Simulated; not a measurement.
# ZnSnN2 (wurtzite-type ZnSnN2, cations shuffled on the ordered cell's sites): levels of theory

The task, for ZnSnN2 (wurtzite-type ZnSnN2, cations shuffled on the ordered cell's sites): compare levels of theory; the runs are relaxing cell and atoms and single point.

Computed with an electronic-structure code (DFT PBEsol, scalar-relativistic, plane waves, PAW, and further levels as typed in the inputs, unless a step's input says otherwise).

### 1 The structure to begin with

The structure is triclinic, space group P1 (No. 1). The conventional cell has a = 5.481 Å, b = 6.737 Å, c = 11.709 Å, α = 90.00°, β = 90.00°, γ = 90.00°. Around Zn (site symmetry 1) lie 4 N at 2.05 to 2.07 Å. Around Zn (site symmetry 1) lie 4 N at 2.06 to 2.08 Å. Only part of the 32 independent sites is listed.

As a file:

```cif
data_structure
_symmetry_space_group_name_H-M 'P 1'
_symmetry_Int_Tables_number 1
_cell_length_a 11.7085
_cell_length_b 6.7375
_cell_length_c 5.4806
_cell_angle_alpha 90.000
_cell_angle_beta 90.000
_cell_angle_gamma 90.000
_cell_volume 432.34
loop_
_atom_site_label
_atom_site_type_symbol
_atom_site_fract_x
_atom_site_fract_y
_atom_site_fract_z
_atom_site_occupancy
Zn1 Zn 0.29153 0.87495 0.99881 1
Zn2 Zn 0.04153 0.62505 0.99881 1
Zn3 Zn 0.29420 0.37506 0.99927 1
Zn4 Zn 0.45580 0.87506 0.49927 1
Zn5 Zn 0.79153 0.87495 0.99881 1
Zn6 Zn 0.70847 0.12505 0.49881 1
Zn7 Zn 0.95847 0.37495 0.49881 1
Zn8 Zn 0.54420 0.12494 0.99927 1
Sn1 Sn 0.20847 0.12505 0.49881 1
Sn2 Sn 0.45847 0.37495 0.49881 1
Sn3 Sn 0.20580 0.62494 0.49927 1
Sn4 Sn 0.04420 0.12494 0.99927 1
Sn5 Sn 0.54153 0.62505 0.99881 1
Sn6 Sn 0.79420 0.37506 0.99927 1
Sn7 Sn 0.70580 0.62494 0.49927 1
Sn8 Sn 0.95580 0.87506 0.49927 1
N1 N 0.29120 0.37437 0.37835 1
N2 N 0.20880 0.62563 0.87835 1
N3 N 0.45880 0.87437 0.87835 1
N4 N 0.04120 0.12563 0.37835 1
N5 N 0.28986 0.87579 0.37356 1
N6 N 0.21014 0.12421 0.87356 1
N7 N 0.46014 0.37579 0.87356 1
N8 N 0.03986 0.62421 0.37356 1
N9 N 0.79120 0.37437 0.37835 1
N10 N 0.70880 0.62563 0.87835 1
N11 N 0.95880 0.87437 0.87835 1
N12 N 0.54120 0.12563 0.37835 1
N13 N 0.78986 0.87579 0.37356 1
N14 N 0.71014 0.12421 0.87356 1
N15 N 0.96014 0.37579 0.87356 1
N16 N 0.53986 0.62421 0.37356 1
```

### 2 Relaxing cell and atoms: ZnSnN2 (wurtzite-type ZnSnN2, cations shuffled on the ordered cell's sites), no spin

input.yaml reads:

```yaml
crystal:
  lattice:
    - [11.7085462, 0.0, 0.0]
    - [0.0, 6.7374542, 0.0]
    - [0.0, 0.0, 5.48058331]
  atoms:
    - { symbol: Zn, position: [0.29153131, 0.87494525, 0.99881237] }
    - { symbol: Zn, position: [0.04153131, 0.62505475, 0.99881237] }
    - { symbol: Zn, position: [0.29420021, 0.37506264, 0.9992746] }
    - { symbol: Zn, position: [0.45579979, 0.87506264, 0.4992746] }
    - { symbol: Zn, position: [0.79153131, 0.87494525, 0.99881237] }
    - { symbol: Zn, position: [0.70846869, 0.12505475, 0.49881237] }
    - { symbol: Zn, position: [0.95846869, 0.37494525, 0.49881237] }
    - { symbol: Zn, position: [0.54420021, 0.12493736, 0.9992746] }
    - { symbol: Sn, position: [0.20846869, 0.12505475, 0.49881237] }
    - { symbol: Sn, position: [0.45846869, 0.37494525, 0.49881237] }
    - { symbol: Sn, position: [0.20579979, 0.62493736, 0.4992746] }
    - { symbol: Sn, position: [0.04420021, 0.12493736, 0.9992746] }
    - { symbol: Sn, position: [0.54153131, 0.62505475, 0.99881237] }
    - { symbol: Sn, position: [0.79420021, 0.37506264, 0.9992746] }
    - { symbol: Sn, position: [0.70579979, 0.62493736, 0.4992746] }
    - { symbol: Sn, position: [0.95579979, 0.87506264, 0.4992746] }
    - { symbol: "N", position: [0.291197975, 0.37436694, 0.37835473] }
    - { symbol: "N", position: [0.208802025, 0.62563306, 0.87835473] }
    - { symbol: "N", position: [0.458802025, 0.87436694, 0.87835473] }
    - { symbol: "N", position: [0.041197975, 0.12563306, 0.37835473] }
    - { symbol: "N", position: [0.28985791, 0.87578583, 0.37355931] }
    - { symbol: "N", position: [0.21014209, 0.12421417, 0.87355931] }
    - { symbol: "N", position: [0.46014209, 0.37578583, 0.87355931] }
    - { symbol: "N", position: [0.03985791, 0.62421417, 0.37355931] }
    - { symbol: "N", position: [0.791197975, 0.37436694, 0.37835473] }
    - { symbol: "N", position: [0.708802025, 0.62563306, 0.87835473] }
    - { symbol: "N", position: [0.958802025, 0.87436694, 0.87835473] }
    - { symbol: "N", position: [0.541197975, 0.12563306, 0.37835473] }
    - { symbol: "N", position: [0.78985791, 0.87578583, 0.37355931] }
    - { symbol: "N", position: [0.71014209, 0.12421417, 0.87355931] }
    - { symbol: "N", position: [0.96014209, 0.37578583, 0.87355931] }
    - { symbol: "N", position: [0.53985791, 0.62421417, 0.37355931] }
scf:
  occupations: { method: gaussian, width: 0.05 }
output:
  forces: true
  stress: true
  eigenvalues: true
  write_density: true
  write_potential: true
  elf: true
  volumetric_format: npy
kpoints:
  mp_grid: { grid: [2, 3, 4] }
hamiltonian:
  xc: pbesol
relax:
  f_tol: 0.003
  max_steps: 80
  cell: { stress_tol: 0.03 }
```

Started as:

```sh
$ dft run input.yaml --threads 8 --pin off --max-ram 32768MiB --backend cpu --events-out ev --progress --plain --runs-dir out
```

The program printed:

```text
Warning: RAYON_NUM_THREADS=8 ignored (pool sized by the plan → 8); use --threads N
Engine: dft, x86_64-unknown-linux-gnu
Pseudopotentials: kind: paw
Pseudopotential: Zn, paw, valence charge 12, recommended cutoff 420 eV (normal), Zn.paw
Pseudopotential: Sn, paw, valence charge 14, recommended cutoff 420 eV (normal), Sn.paw
Pseudopotential: N, paw, valence charge 5, recommended cutoff 420 eV (normal), N.paw
Functional definition: PBEsol
  exchange = pbesol_x
  correlation = pbesol_c
Crystal: 32 atoms, lattice volume = 432.340 Å³
Basis set: ecut = 420 eV, 8467 PW (Γ), exchange–correlation on 160×96×80 points (8 copies of the dense FFT grid, shifted against one another)
Bands: 176, of which v1, the nominal top of the filled ones, is band 144 counted from 1 (143 counted from 0)
Symmetry: 1 space group operations
Space group: P1 (ITA 1), of the structure as read, at distance tolerance 7.6e-5 Å
k-points: 14 of 24 (time reversal used)
Non-local potential: Zn, projectors of the file, l = 0: 2, l = 1: 2, l = 2: 3, l = 3: 1
Non-local potential: Sn, projectors of the file, l = 0: 2, l = 1: 2, l = 2: 2, l = 3: 2
Non-local potential: N, projectors of the file, l = 0: 2, l = 1: 2, l = 2: 1
PAW form: soft (Blöchl's): semilocal exchange-correlation on the pseudo side does not see the compensation charge
PAW frozen core: Zn, regenerated for the run's functional, and the local potential with it (the file was generated under x = pbe(κ = 0.804, μ = 0.2195149727645171), c = pbe(β = 0.06672455060314922))
PAW frozen core: Sn, regenerated for the run's functional, and the local potential with it (the file was generated under x = pbe(κ = 0.804, μ = 0.2195149727645171), c = pbe(β = 0.06672455060314922))
PAW frozen core: N, regenerated for the run's functional, and the local potential with it (the file was generated under x = pbe(κ = 0.804, μ = 0.2195149727645171), c = pbe(β = 0.06672455060314922))
PAW one-centre angular grid: Zn, 590 points (default); XC on 64 Gauss nodes
PAW one-centre angular grid: Sn, 590 points (default); XC on 64 Gauss nodes
PAW one-centre angular grid: N, 110 points (default); XC on 64 Gauss nodes
Initial density: superposition of atomic densities (neutral atoms: chi_scale 0, normalization atom), corrected by the library's trained network
Initial wavefunctions: pseudopotential atomic-orbital guess
Functional: x = pbesol(κ = 0.804, μ = 0.12345679012345678), c = pbesol(β = 0.046)
SCF iter   1: F=—  HF=-79900.404092 eV  |F-HF|=—  |Δ(HF+E_count)|=         —  Δρ=1.28e-2  dr2=7.49e-1  ethr=1.77e-3  ⟨swp⟩=6.0  Hψ=10474  notcnv=0  defer=137
preconditioner: auto → Resta (q_TF=auto, 2.550 Å⁻¹)  ε∞=5.1  [insulator: Δε(μ)=0.120 eV  Ē_g=15.053 eV  σ=0.050 eV  W_gap=0.90  n_scr=128 (ndim 8)  ℏωp=30.3 eV  f_vac=0.009  D(μ)=0.65/eV (n_scr^D=0)  ε∞_Penn≈5.1]
SCF iter   2: F=—  HF=-79900.234992 eV  |F-HF|=—  |Δ(HF+E_count)|=   1.69e-1  Δρ=4.54e-3  dr2=1.15e-1  ethr=2.60e-4  ⟨swp⟩=2.9  Hψ=4243  notcnv=0  defer=351
SCF iter   3: F=—  HF=-79900.207444 eV  |F-HF|=—  |Δ(HF+E_count)|=   2.75e-2  Δρ=1.32e-3  dr2=7.10e-3  ethr=4.01e-5  ⟨swp⟩=2.0  Hψ=3591  notcnv=0  defer=351
SCF iter   4: F=—  HF=-79900.205671 eV  |F-HF|=—  |Δ(HF+E_count)|=   1.77e-3  Δρ=5.86e-4  dr2=1.75e-3  ethr=2.46e-6  ⟨swp⟩=2.0  Hψ=3301  notcnv=0  defer=351
SCF iter   5: F=—  HF=-79900.205394 eV  |F-HF|=—  |Δ(HF+E_count)|=   2.77e-4  Δρ=1.48e-4  dr2=1.49e-4  ethr=6.07e-7  ⟨swp⟩=2.0  Hψ=3238  notcnv=0  defer=351
SCF iter   6: F=—  HF=-79900.205407 eV  |F-HF|=—  |Δ(HF+E_count)|=   1.27e-5  Δρ=3.55e-5  dr2=5.89e-6  ethr=5.17e-8  ⟨swp⟩=2.0  Hψ=3384  notcnv=0  defer=351
SCF iter   7: F=—  HF=-79900.205281 eV  |F-HF|=—  |Δ(HF+E_count)|=   1.26e-4  Δρ=2.07e-5  dr2=1.15e-6  ethr=2.04e-9  ⟨swp⟩=2.0  Hψ=4181  notcnv=0  defer=351
SCF iter   8: F=—  HF=-79900.205281 eV  |F-HF|=—  |Δ(HF+E_count)|=   5.25e-7  Δρ=6.87e-6  dr2=1.63e-7  ethr=4.00e-10  ⟨swp⟩=2.0  Hψ=3335  notcnv=0  defer=351
SCF iter   9: F=-79900.205281 eV  HF=-79900.205281 eV  |F-HF|=4.00e-9  |Δ(HF+E_count)|=   4.02e-8  Δρ=1.89e-6  dr2=1.95e-8  ethr=3.47e-11  ⟨swp⟩=16.1  Hψ=19524  notcnv=0
SCF 1 converged in 9 iterations: F = -79900.205281 eV  dr2 = 1.95e-8
relax step   1: F+E_penalty+E_count = -79900.20528098 eV  Δ(F+E_penalty+E_count) = +0.000e0 eV  max|allowed force component| = 2.120e0 eV/Å  Δτ_max = 0.0000 Å  P = -0.078 GPa  Ω = 432.340 Å³  (9 SCF iters, dr2 threshold 1.00e-7 eV, accepted)
[... 14 lines left out ...]
relax step   2: F+E_penalty+E_count = -79901.01718056 eV  Δ(F+E_penalty+E_count) = -8.119e-1 eV  max|allowed force component| = 3.552e-1 eV/Å  Δτ_max = 0.1331 Å  P = -0.682 GPa  Ω = 432.219 Å³  energy of the carried Pulay correction = +3.758e-4 eV  (7 SCF iters, dr2 threshold 3.20e-6 eV, accepted)
[... 23 lines left out ...]
relax step   4: F+E_penalty+E_count = -79901.12423662 eV  Δ(F+E_penalty+E_count) = -1.485e-2 eV  max|allowed force component| = 3.478e-2 eV/Å  Δτ_max = 0.0305 Å  P = +0.023 GPa  Ω = 429.971 Å³  energy of the carried Pulay correction = +7.367e-3 eV  (6 SCF iters, dr2 threshold 1.31e-6 eV, accepted)
[... 22 lines left out ...]
relax step   6: F+E_penalty+E_count = -79901.12449765 eV  Δ(F+E_penalty+E_count) = -2.891e-4 eV  max|allowed force component| = 1.405e-3 eV/Å  Δτ_max = 0.0043 Å  P = -0.001 GPa  Ω = 430.082 Å³  energy of the carried Pulay correction = +7.021e-3 eV  (6 SCF iters, dr2 threshold 2.68e-8 eV, accepted)
[... 9 lines left out ...]
relax step   7: F+E_penalty+E_count = -79901.11738738 eV  Δ(F+E_penalty+E_count) = +7.110e-3 eV  max|allowed force component| = 1.559e-3 eV/Å  Δτ_max = 0.0000 Å  P = -0.021 GPa  Ω = 430.082 Å³  stress off target by 2.99e-2 GPa  SCF on the basis re-selected at this cell (its energy is not comparable with the rows above)  (6 SCF iters)
[... 1 line left out ...]
SCF converged after 6 iterations
Free energy (F): -79901.117387 eV
Harris-Foulkes:  -79901.117387 eV  (|F-HF|=2.91e-11)
Internal energy: -79901.116835 eV  (E = F + TS)
E sigma→0 (E₀):  -79901.117111 eV
Entropy (-TS):   -0.000552 eV (-0.017 meV/atom)
Fermi energy:    10.108408 eV
--- Per-component energies (eV) ---
  E_band       = -30.890056
  E_kinetic    = 4620.595605
  E_local      = -22607.322613  (includes V_loc(G=0)·N_el)
  E_nonlocal   = 5437.553427
  E_hartree    = 10654.112229
  E_xc         = -5054.441711
  E_vxc        = -2393.620334  (∫ρ·V_xc dr)
  E_paw        = -48860.412194  (= ΣΔE_a)
  E_vpaw       = -6396.318973  (= ΣTr[D̂ρ^β])
  E_aug_tail   = -0.001380  (compensation charges beyond the density's cutoff)
  E_ewald      = -24100.307336
  E_core_change = 9.107139  (= ΣΔE_core)
  E_smearing   = -0.000552  (= −TS)
  E_closure    = 0.000000  (closes the sum)
  Σ components = -79901.117387   (vs F -79901.117387, Δ=0.00e0)
--- Forces (eV/Å), atoms counted from 1 ---
  atom   1  Zn    -0.00053254     0.00016466    -0.00054703
  atom   2  Zn     0.00059609     0.00003983    -0.00033832
  atom   3  Zn    -0.00078625     0.00003728    -0.00010508
  atom   4  Zn     0.00052933     0.00046548    -0.00054361
  atom   5  Zn     0.00048407     0.00058624    -0.00075754
  atom   6  Zn     0.00035978    -0.00048369    -0.00035820
  atom   7  Zn    -0.00123609     0.00023755     0.00021365
  atom   8  Zn     0.00060431    -0.00019024     0.00001949
  atom   9  Sn     0.00067055     0.00030150     0.00016860
  atom  10  Sn    -0.00014001    -0.00089840     0.00046246
  atom  11  Sn    -0.00023202    -0.00015559     0.00094495
  atom  12  Sn     0.00020958    -0.00048213    -0.00079509
  atom  13  Sn     0.00031710     0.00006904    -0.00014020
  atom  14  Sn    -0.00038721    -0.00087911     0.00048040
  atom  15  Sn    -0.00066443     0.00091261     0.00076269
  atom  16  Sn    -0.00155932     0.00040327     0.00131996
  atom  17  N      0.00050060    -0.00061931     0.00016731
  atom  18  N     -0.00002830     0.00046057    -0.00098321
  atom  19  N     -0.00012889     0.00026487     0.00047014
  atom  20  N      0.00031271     0.00045762    -0.00048379
  atom  21  N     -0.00058266     0.00071737     0.00024784
  atom  22  N      0.00108364    -0.00033622     0.00070293
  atom  23  N      0.00006819     0.00053178    -0.00000434
  atom  24  N      0.00007214     0.00085432    -0.00015960
  atom  25  N     -0.00012555     0.00030209    -0.00111927
  atom  26  N      0.00022732    -0.00050183    -0.00034459
  atom  27  N      0.00086611    -0.00105944     0.00060565
  atom  28  N     -0.00127816    -0.00069128    -0.00030896
  atom  29  N      0.00015687    -0.00006144     0.00014806
  atom  30  N      0.00043930    -0.00051973     0.00023960
  atom  31  N      0.00071491    -0.00006284     0.00040028
  atom  32  N     -0.00053143     0.00013528    -0.00036511
  max |Σ_I F_I| component: 2.66e-7 eV/Å
--- Stress (GPa, compression-positive) ---
       -0.029370       0.002639       0.001436
        0.002639      -0.014625       0.003574
        0.001436       0.003574      -0.019195
  P = ⅓ Tr σ = -0.0211 GPa (-0.211 kbar)
--- Band table (eV; the first three rows and the last of 14) ---
[... 4 lines left out ...]
--- Relaxed structure (6 steps of the walk, 6 accepted, 1 SCFs on fresh bases) ---
  F+E_penalty+E_count = -79901.11738738 eV   max|allowed force component| = 1.559e-3 eV/Å   (the final SCF, on the basis selected at the relaxed cell)
  cell:  # Å, volume = 430.0823 Å³
    - [11.66456059087189, 0.0059269511876650395, -0.0017164244377808429]
    - [0.0034105482858776104, 6.735308635282442, 0.004232328227192813]
    - [-0.0008034308415316173, 0.0034427881445776385, 5.474266514287255]
  atoms:
    - { symbol: Zn, position: [0.2944745618720329, 0.8701047091981399, 0.9960743897267936] }
    - { symbol: Zn, position: [0.04577751307034979, 0.6248684746554376, 1.0008652338275323] }
    - { symbol: Zn, position: [0.29149540845820243, 0.3818989343060841, 0.9907135446050261] }
    - { symbol: Zn, position: [0.45960254973899445, 0.8857785539813179, 0.5052987907744335] }
    - { symbol: Zn, position: [0.7890220420027286, 0.885664883858189, 0.9958813787362758] }
    - { symbol: Zn, position: [0.7032085871802862, 0.1227973722000864, 0.5072798253469746] }
    - { symbol: Zn, position: [0.956457198066426, 0.3812166978040437, 0.502615667000153] }
    - { symbol: Zn, position: [0.5428292533561779, 0.11821983100540541, 1.0022466667513705] }
    - { symbol: Sn, position: [0.2136332213362054, 0.1189300832561135, 0.5016693315631685] }
    - { symbol: Sn, position: [0.4647969864388297, 0.35801874527973393, 0.5016232188331937] }
    - { symbol: Sn, position: [0.2086909679718833, 0.627837306507577, 0.514061142845802] }
    - { symbol: Sn, position: [0.04199059161174717, 0.1288494645963171, 0.9906466938612436] }
    - { symbol: Sn, position: [0.5325268774746643, 0.6370201571389098, 0.9888774833742136] }
    - { symbol: Sn, position: [0.7890262132316227, 0.3610437708272081, 0.9991512069861241] }
    - { symbol: Sn, position: [0.7107386543425335, 0.627490108169964, 0.4933708618178393] }
    - { symbol: Sn, position: [0.9557335842831295, 0.8685452401411075, 0.5023816584973625] }
    - { symbol: N, position: [0.2932703978770533, 0.37505271458171957, 0.3710646606946828] }
    - { symbol: N, position: [0.20805569765679596, 0.6257939183547339, 0.8863049502130688] }
    - { symbol: N, position: [0.45524466623338106, 0.8854538581497748, 0.8698244254315571] }
    - { symbol: N, position: [0.04180980112399762, 0.12696776537520638, 0.37697365971837915] }
    - { symbol: N, position: [0.29446458113532875, 0.8715884307063492, 0.36977732611973674] }
    - { symbol: N, position: [0.21049184337621824, 0.12717777010692177, 0.8797335910590529] }
    - { symbol: N, position: [0.4579451236194843, 0.3733842878088771, 0.8796400089291074] }
    - { symbol: N, position: [0.04234091110135083, 0.6214379693453072, 0.3742592417566993] }
    - { symbol: N, position: [0.7927262750270719, 0.37244359965241236, 0.38022939673362255] }
    - { symbol: N, position: [0.7077192986243019, 0.6263207084651715, 0.8774262148011469] }
    - { symbol: N, position: [0.9573018348599874, 0.873483860187926, 0.8816360907021555] }
    - { symbol: N, position: [0.5442838865824922, 0.11643594933768019, 0.36841817655815756] }
    - { symbol: N, position: [0.7910109245047744, 0.8796597733704362, 0.3699614735434457] }
    - { symbol: N, position: [0.7054137180890224, 0.11977067501093097, 0.8718920625248466] }
    - { symbol: N, position: [0.957534688402267, 0.3814177262951735, 0.8752204496746474] }
    - { symbol: N, position: [0.5403821413506594, 0.6253266603257439, 0.3748892569921871] }
```

Run time: 93 s. Hardware: 8 threads of Intel Xeon 6975P-C (Granite Rapids), shared host; peak memory 3.4 GiB.

Step by step:

| step | energy from step 1 (eV/cell) | largest force component (eV/Å) | pressure (GPa) | volume (Å³) |
| --- | --- | --- | --- | --- |
| 1 | 0.0000 | 2.1197 | -0.08 | 432.34 |
| 2 | -0.8119 | 0.3552 | -0.68 | 432.22 |
| 3 | -0.9041 | 0.1450 | -0.03 | 430.02 |
| 4 | -0.9190 | 0.0348 | 0.02 | 429.97 |
| 5 | -0.9189 | 0.0207 | 0.01 | 430.08 |
| 6 | -0.9192 | 0.0014 | 0.00 | 430.08 |
| 7 | -0.9121 | 0.0016 | -0.02 | 430.08 |

Step 1 is the start. Step 7 repeats the geometry before it on a plane-wave basis chosen anew for that cell, so its energy need not be comparable with the rows above.

|  | before | after | change |
| --- | --- | --- | --- |
| a (Å) | 11.709 | 11.665 | -0.4 % |
| b (Å) | 6.737 | 6.735 | 0.0 % |
| c (Å) | 5.481 | 5.474 | -0.1 % |
| α (°) | 90.00 | 89.93 | -0.1 % |
| β (°) | 90.00 | 90.02 | 0.0 % |
| γ (°) | 90.00 | 89.94 | -0.1 % |
| volume (Å³/atom) | 13.51 | 13.44 | -0.5 % |
| shortest distance (Å) | 2.048 | 1.973 | -3.7 % |
| space group (0.01 Å) | P1 | P1 | same |

Density in a lattice plane of the grid's cell (edges 11.66 and 5.47 Å, at 0.116 of the third edge), which holds Zn and Sn and N.

Ten even steps from '0' (0.02 e/Å³) to '9' (44.24 e/Å³):
```
010000000000000000000000
000000000000000000000000
000000000000000000000000
000000000000000000000000
000003100000000018000000
000000000000000000000000
000000000000000000000000
000000000000000000000000
000000000000000000000000
131000000000191000000000
```
Columns run along the first of these edges and rows up along the second, over one cell in 24 and 10 even steps from the bottom left corner. Atoms in the plane (fractional): Zn at (0.70, 0.51), Zn at (0.54, 0.00), Sn at (0.21, 0.50), Sn at (0.04, 0.99), N at (0.04, 0.38), N at (0.21, 0.88), N at (0.54, 0.37), N at (0.71, 0.87).

ELF in the same plane.

Values, 6 rows by 12 columns:
```
0.26 0.26 0.74 0.73 0.10 0.05 0.16 0.17 0.75 0.76 0.13 0.08
0.07 0.09 0.28 0.26 0.07 0.05 0.06 0.07 0.21 0.23 0.06 0.04
0.76 0.74 0.08 0.03 0.15 0.16 0.68 0.72 0.02 0.06 0.08 0.10
0.76 0.77 0.24 0.25 0.07 0.14 0.75 0.75 0.17 0.14 0.04 0.09
0.27 0.27 0.08 0.05 0.02 0.05 0.22 0.22 0.06 0.07 0.04 0.06
0.06 0.05 0.72 0.79 0.09 0.08 0.04 0.03 0.75 0.70 0.16 0.15
```
Columns run along the first of these edges and rows up along the second, over one cell in 12 and 6 even steps from the bottom left corner. Atoms in the plane (fractional): Zn at (0.70, 0.51), Zn at (0.54, 0.00), Sn at (0.21, 0.50), Sn at (0.04, 0.99), N at (0.04, 0.38), N at (0.21, 0.88), N at (0.54, 0.37), N at (0.71, 0.87).

Both are smooth fields of the valence electrons: close to the nuclei they are not physical.

The highest ELF values outside the cores: 0.87 on the N–Zn line, 0.7 Å from N; 0.87 in the shell around N, 0.7 Å from N.

(Continued in part 2 of 2.)
